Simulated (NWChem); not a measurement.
# acetate (C2H3O2 anion); SMILES CC(=O)[O-]

All runs: NWChem. Sets without diffuse functions describe the anion's extra electron poorly. All runs use the structure optimised with B3LYP/def2-SVPD.

**Question.** Order these by “orbital gap (eV)”, lowest first: PBE0/def2-SVPD; PBE0/def2-TZVPP; PBE0/def2-SVP.

**Answer.** PBE0/def2-SVPD (6.10), PBE0/def2-TZVPP (6.79), PBE0/def2-SVP (7.08)
